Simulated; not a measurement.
# BPt2: the cost of one run

Method: DFT PBE, scalar-relativistic, plane waves, PAW.

**1. The system as given**

Symmetry: I4/mmm, No. 139, tetragonal system. Conventional cell: a = 3.135 Å, b = 3.135 Å, c = 7.692 Å, α = 90.00°, β = 90.00°, γ = 90.00°. B (site symmetry 4/mmm) is surrounded by 10 Pt at 2.55 to 2.58 Å. Around Pt (site symmetry 4mm) lie 5 Pt at 2.54 to 2.57 Å and 5 B at 2.55 to 2.58 Å.

Coordinates:

```xyz
3
Lattice="-1.5677 1.5677 3.8458 1.5677 -1.5677 3.8458 1.5677 1.5677 -3.8458" Properties=species:S:1:pos:R:3 pbc="T T T"
B     0.0000    0.0000    0.0000
Pt    0.0000    0.0000    5.1149
Pt    0.0000    0.0000    2.5767
```

This is candidate A: MoSi2 (C11b) type (I4/mmm, No. 139).

(A quick probe on a coarse mesh, which set the mesh and smearing, is not shown.)

**3. Rough relaxation on the coarse mesh (candidate A)**

File input.yaml:

```yaml
crystal:
  lattice:
    - [-1.5677063943, 1.5677063943, 3.8457797484]
    - [1.5677063943, -1.5677063943, 3.8457797484]
    - [1.5677063943, 1.5677063943, -3.8457797484]
  atoms:
    - { symbol: B, position: [0.0, 0.0, 0.0] }
    - { symbol: Pt, position: [0.665, 0.665, 0.0] }
    - { symbol: Pt, position: [0.335, 0.335, 0.0] }
basis:
  ecutwfc: 420
kpoints:
  mp_grid: { grid: [8, 8, 8] }
hamiltonian:
  xc: pbe
scf:
  occupations: { method: gaussian, width: 0.1 }
  lower_state_search: "off"
output:
  forces: true
  stress: true
  eigenvalues: true
relax:
  adjacent_minimum: "off"
  f_tol: 0.04
  max_steps: 70
  cell: { stress_tol: 0.4 }
```

The run is started by

```
$ dft run input.yaml --threads 1 --pin off --max-ram 2560MiB --backend cpu --events-out ev --progress --plain --runs-dir out
```

What time and memory should one allow on 1 thread of Arm Neoverse V2, shared host?

About 34 s, with a peak of 0.34 GiB.
